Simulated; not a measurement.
# LiCuS2 (NaFeO2 type): one cell under locks on the spin, part 3 of 3

Task: run LiCuS2 (NaFeO2 type) at one cell with the spin set up in several ways. Cell and atoms stay fixed. The start comes from a prototype table, not from a measured structure.

DFT LDA+U (U = 5 eV, J = 0.5 eV on Cu d), plane waves, PAW.

### 4 Total moment locked, 1.00 μB per cell

Contents of input.yaml:

```yaml
crystal:
  lattice:
    - [1.73676597, 1.0027223, 6.30512322]
    - [-1.73676597, 1.0027223, 6.30512322]
    - [0.0, -2.0054446, 6.30512322]
  atoms:
    - { symbol: Li, position: [0.5, 0.5, 0.5] }
    - { symbol: Cu, position: [0.0, 0.0, 0.0], spin: 1.0 }
    - { symbol: S, position: [0.2667, 0.2667, 0.2667] }
    - { symbol: S, position: [0.7333, 0.7333, 0.7333] }
basis:
  ecutwfc: 420
  ecutrho_ratio: 4
kpoints:
  mp_grid: { grid: [6, 6, 6] }
hamiltonian:
  xc: lda
  hubbard: { sites: [{ site: 1, l: d, u: 5.0, j: 0.5 }] }
scf:
  occupations: { method: gaussian, width: 0.05 }
  lower_state_search: "off"
  max_iter: 150
output:
  forces: true
  stress: true
  eigenvalues: true
  populations: true
  hubbard: { sites: [{ site: 1, l: d }] }
magnetization:
  spin_polarized: true
  initial_magnetization: 1.0
  spin_locking: { lock_magnetization: hard }
```

The lock stays on to the end, so the result is a constrained state unless its moments die out.

On the command line:

```sh
$ dft run input.yaml --threads 2 --pin off --max-ram 3072MiB --backend cpu --events-out ev --progress --plain --runs-dir out
```

What it wrote (excerpt; [...] marks lines left out):

```text
Warning: output.stress: scf.convergence.dr2_threshold = 1e-7 eV (the SCF's general default) is looser than the 4e-10 eV advised for a printed stress (1e-10 eV for each atom of the cell: 4). What an SCF threshold leaves in a stress goes as its square root, and in the free energy as the [...]
Warning: RAYON_NUM_THREADS=2 ignored (pool sized by the plan → 2); use --threads N
[...]
Li: projections on atomic orbitals take those of the free atom 1s2 2s1, of charge +0.00 (hamiltonian.pseudopotentials.projection_atoms); the dataset's partial waves leave at most 8.9e-11 of an orbital's norm unspanned inside its sphere
[...]
     2      S      6.5460     0.3996
     3      S      6.5460     0.3996
  spilling = 0.007433 (of n_electrons = 34.000000)
--- Occupation matrices: 1 shell (run DFT+U table (all-electron-ortho-atomic); ε = 2.71e-4) ---
  Cu1 d_3D: site group D3d (-3m)
  Cu1 d_3D up     Tr n = 4.9068  λ = 0.960 0.960 0.995 0.995 0.997  [2× xz 0.33 (Eg 1.00) Eg(1.00) | 2× x2-y2 0.33 (T2g 1.00) Eg(1.00) | z2 1.00 (T2g 1.00) A1g(1.00)]
  Cu1 d_3D dn     Tr n = 4.7163  λ = 0.868 0.868 0.993 0.993 0.993  [2× xz 0.33 (Eg 1.00) Eg(1.00) | z2 1.00 (T2g 1.00) A1g(1.00) | 2× x2-y2 0.33 (T2g 1.00) Eg(1.00)]
  Tr n, λ and their labels are of the run-group-symmetrised matrices; stabiliser: 12 of 24 elements of G0×{1,Θ} (closed), max defect 3.7e-15 at τ = 5.7e-5
```

Wall time 1.6 s (2 threads of AMD EPYC 9R45 (Zen 5), shared host); peak memory 0.49 GiB.

It ends with no gap, pressure -4.8 GPa, moments in spheres Cu 0.23; S 0.24 μB, largest force component 0.43 eV/Å, 12 symmetry operations imposed.

How the shells are filled (orbitals counted by the eigenvalues of the occupation matrices):

```tsv
shell	channel	electrons	over 0.8	0.2 to 0.8	under 0.2
Cu 3d (atom 2)	up	4.91	5	0	0
Cu 3d (atom 2)	down	4.72	5	0	0
```

### 5 Total moment locked, 0.50 μB per cell

input.yaml, as its differences from that of step 4:

```diff
@@ -7,3 +7,3 @@
     - { symbol: Li, position: [0.5, 0.5, 0.5] }
-    - { symbol: Cu, position: [0.0, 0.0, 0.0], spin: 1.0 }
+    - { symbol: Cu, position: [0.0, 0.0, 0.0], spin: 0.5 }
     - { symbol: S, position: [0.2667, 0.2667, 0.2667] }
@@ -30,3 +30,3 @@
   spin_polarized: true
-  initial_magnetization: 1.0
+  initial_magnetization: 0.5
   spin_locking: { lock_magnetization: hard }
```

The lock stays on to the end, so the result is a constrained state unless its moments die out.

On the command line:

```sh
$ dft run input.yaml --threads 2 --pin off --max-ram 3072MiB --backend cpu --events-out ev --progress --plain --runs-dir out
```

What it wrote (excerpt; [...] marks lines left out):

```text
Warning: output.stress: scf.convergence.dr2_threshold = 1e-7 eV (the SCF's general default) is looser than the 4e-10 eV advised for a printed stress (1e-10 eV for each atom of the cell: 4). What an SCF threshold leaves in a stress goes as its square root, and in the free energy as the [...]
Warning: RAYON_NUM_THREADS=2 ignored (pool sized by the plan → 2); use --threads N
[...]
Li: projections on atomic orbitals take those of the free atom 1s2 2s1, of charge +0.00 (hamiltonian.pseudopotentials.projection_atoms); the dataset's partial waves leave at most 8.9e-11 of an orbital's norm unspanned inside its sphere
[...]
     0     Li      2.3990     0.0014
     1     Cu     18.2686     0.0867
     2      S      6.5391     0.2011
     3      S      6.5391     0.2011
  spilling = 0.007476 (of n_electrons = 34.000000)
--- Occupation matrices: 1 shell (run DFT+U table (all-electron-ortho-atomic); ε = 6.38e-3) ---
  Cu1 d_3D: site group D3d (-3m)
  Cu1 d_3D up     Tr n = 4.8627  λ = 0.939 0.939 0.995 0.995 0.996  [2× xz 0.33 (Eg 1.00) Eg(1.00) | 3× z2 0.33 (T2g 1.00) Eg(0.67)]
  Cu1 d_3D dn     Tr n = 4.7705  λ = 0.894 0.894 0.994 0.994 0.994  [2× xz 0.33 (Eg 1.00) Eg(1.00) | 3× z2 0.33 (T2g 1.00) Eg(0.67)]
  Tr n, λ and their labels are of the run-group-symmetrised matrices; stabiliser: 12 of 24 elements of G0×{1,Θ} (closed), max defect 3.8e-15 at τ = 1.4e-3
```

Wall time 1.7 s (2 threads of AMD EPYC 9R45 (Zen 5), shared host); peak memory 0.48 GiB.

Result: no gap, pressure -5.2 GPa, moments in spheres Cu 0.11; S 0.12 μB, largest force component 0.41 eV/Å, 12 symmetry operations imposed.

The shells' filling, with natural orbitals sorted by occupation:

```tsv
shell	channel	electrons	over 0.8	0.2 to 0.8	under 0.2
Cu 3d (atom 2)	up	4.86	5	0	0
Cu 3d (atom 2)	down	4.77	5	0	0
```

### 6 Ferromagnetic start, free, default search

input.yaml, as its differences from that of step 5:

```diff
@@ -7,3 +7,3 @@
     - { symbol: Li, position: [0.5, 0.5, 0.5] }
-    - { symbol: Cu, position: [0.0, 0.0, 0.0], spin: 0.5 }
+    - { symbol: Cu, position: [0.0, 0.0, 0.0], spin: 2.0 }
     - { symbol: S, position: [0.2667, 0.2667, 0.2667] }
@@ -20,4 +20,2 @@
   occupations: { method: gaussian, width: 0.05 }
-  lower_state_search: "off"
-  max_iter: 150
 output:
@@ -30,3 +28 @@
   spin_polarized: true
-  initial_magnetization: 0.5
-  spin_locking: { lock_magnetization: hard }
```

On the command line:

```sh
$ dft run input.yaml --threads 2 --pin off --max-ram 3072MiB --backend cpu --events-out ev --progress --plain --runs-dir out
```

What it wrote (excerpt; [...] marks lines left out):

```text
Warning: RAYON_NUM_THREADS=2 ignored (pool sized by the plan → 2); use --threads N
[...]
Li: projections on atomic orbitals take those of the free atom 1s2 2s1, of charge +0.00 (hamiltonian.pseudopotentials.projection_atoms); the dataset's partial waves leave at most 8.9e-11 of an orbital's norm unspanned inside its sphere
Cu: projections on atomic orbitals take those of the free atom [Ne] 3s2 3p6 3d10 4s1, of charge +0.00 (hamiltonian.pseudopotentials.projection_atoms); the dataset's partial waves leave at most 2.0e-6 of an orbital's norm unspanned inside its sphere
[...]
WARN: the starting moments were not kept: the SCF closed with an absolute magnetisation of 4.5e-5 μB, where they sum to 2 μB in size (1 site). That is at most 0.1 of that sum. Measured as dr2_m measures the in/out step, that magnetisation stands 3.5e-10 eV from none, at or under the [...]
     0     Li      2.4013    -0.0000
     1     Cu     18.2707     0.0000
     2      S      6.5369     0.0000
     3      S      6.5369     0.0000
  spilling = 0.007476 (of n_electrons = 34.000000)
--- Occupation matrices: 1 shell (run DFT+U table (all-electron-ortho-atomic); ε = 1.51e-4) ---
  Cu1 d_3D: site group D3d (-3m)
  Cu1 d_3D up     Tr n = 4.8179  λ = 0.917 0.917 0.994 0.994 0.994  [2× xz 0.33 (Eg 1.00) Eg(1.00) | 3× z2 0.33 (T2g 1.00) Eg(0.67)]
  Cu1 d_3D dn     Tr n = 4.8179  λ = 0.917 0.917 0.994 0.994 0.994  [2× xz 0.33 (Eg 1.00) Eg(1.00) | 3× z2 0.33 (T2g 1.00) Eg(0.67)]
  Tr n, λ and their labels are of the run-group-symmetrised matrices; stabiliser: 24 of 24 elements of G0×{1,Θ} (closed), max defect 5.6e-6 at τ = 3.2e-5
```

It took 2.4 s on 2 threads of AMD EPYC 9R45 (Zen 5), shared host; peak memory 0.49 GiB.

End state: no gap, pressure -5.3 GPa, no moment over 0.05 μB in any sphere, largest force component 0.39 eV/Å, 12 symmetry operations imposed.

The shells' filling, with natural orbitals sorted by occupation:

```tsv
shell	channel	electrons	over 0.8	0.2 to 0.8	under 0.2
Cu 3d (atom 2)	up	4.82	5	0	0
Cu 3d (atom 2)	down	4.82	5	0	0
```

### 7 All runs side by side

The summary covers parts 1 to 3.

Energies count from the lowest free state and have the smearing extrapolated to zero.

| start | energy (meV/atom) | gap (eV) | pressure (GPa) | largest moment (μB) | SCF cycles | time |
| --- | --- | --- | --- | --- | --- | --- |
| ferromagnetic start, free, natural orbitals of the symmetric run filled by rank | 0.0 | metal | -5.3 | 0.00 | 30 | 6.1 s |
| ferromagnetic start, free, symmetry kept, no search | 0.0 | metal | -5.3 | 0.00 | 21 | 2.3 s |
| ferromagnetic start, free, default search | 0.0 | metal | -5.3 | 0.00 | 21 | 2.4 s |
| total moment locked, 0.50 μB per cell [held] | 3.7 | metal | -5.2 | 0.12 | 11 | 1.7 s |
| total moment locked, 1.00 μB per cell [held] | 18.6 | metal | -4.8 | 0.24 | 11 | 1.6 s |

The 3 free runs end within about 1 meV/atom of each other. The run with the program's default settings reaches the lowest one found. The cheapest of the held states in this table, «total moment locked, 0.50 μB per cell», lies +4 meV/atom from the lowest free state; part of that can come from another filling of the orbitals. The lowest state found need not be the ground state, and the geometry wasn't relaxed for any of them.
